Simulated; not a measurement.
# InF3: the cost of one run

Method: DFT PBEsol, scalar-relativistic, plane waves, PAW.

2 further runs of the same task are left out: 2 that didn't finish.

### Step 1. Starting point

Symmetry: R-3c, No. 167, trigonal system. The conventional cell has a = 5.410 Å, b = 5.410 Å, c = 14.378 Å, α = 90.00°, β = 90.00°, γ = 120.00°. Around In (site symmetry -3) lie 6 F at 2.05 Å. F (site symmetry 2) is surrounded by 2 In at 2.05 Å.

Coordinates:

```cif
data_structure
_symmetry_space_group_name_H-M 'R-3c:H'
_symmetry_Int_Tables_number 167
_cell_length_a 5.4103
_cell_length_b 5.4103
_cell_length_c 14.3775
_cell_angle_alpha 90.000
_cell_angle_beta 90.000
_cell_angle_gamma 120.000
_cell_volume 364.47
loop_
_atom_site_label
_atom_site_type_symbol
_atom_site_symmetry_multiplicity
_atom_site_Wyckoff_symbol
_atom_site_fract_x
_atom_site_fract_y
_atom_site_fract_z
_atom_site_occupancy
In1 In 6 b 0.00000 0.00000 0.50000 1
F1 F 18 e 0.94173 0.66667 0.41667 1
```

Source of the structure: the Crystallography Open Database.

(A quick probe on a coarse mesh, which set the mesh and smearing, is not shown.)

### Step 3. The relaxation

The input, input.yaml:

```yaml
crystal:
  lattice:
    - [2.70515, 1.5618190807, 4.7925]
    - [-2.70515, 1.5618190807, 4.7925]
    - [0.0, -3.1236381614, 4.7925]
  atoms:
    - { symbol: In, position: [0.0, 0.0, 0.0] }
    - { symbol: In, position: [0.5, 0.5, 0.5] }
    - { symbol: F, position: [0.8584, 0.6416, 0.25] }
    - { symbol: F, position: [0.25, 0.8584, 0.6416] }
    - { symbol: F, position: [0.6416, 0.25, 0.8584] }
    - { symbol: F, position: [0.1416, 0.3584, 0.75] }
    - { symbol: F, position: [0.75, 0.1416, 0.3584] }
    - { symbol: F, position: [0.3584, 0.75, 0.1416] }
basis:
  ecutwfc: 420
kpoints:
  mp_grid: { grid: [6, 6, 6] }
hamiltonian:
  xc: pbesol
scf:
  occupations: { method: gaussian, width: 0.02 }
output:
  forces: true
  stress: true
  eigenvalues: true
relax:
  adjacent_minimum: "off"
  f_tol: 0.005
  max_steps: 80
  cell: { stress_tol: 0.05 }
```

The run is started by

```sh
$ dft run input.yaml --threads 2 --pin off --max-ram 7168MiB --backend cpu --events-out ev --progress --plain --runs-dir out
```

What time and memory should one allow on 2 threads of Arm Neoverse V2, shared host?

About 35 s, with a peak of 0.47 GiB.
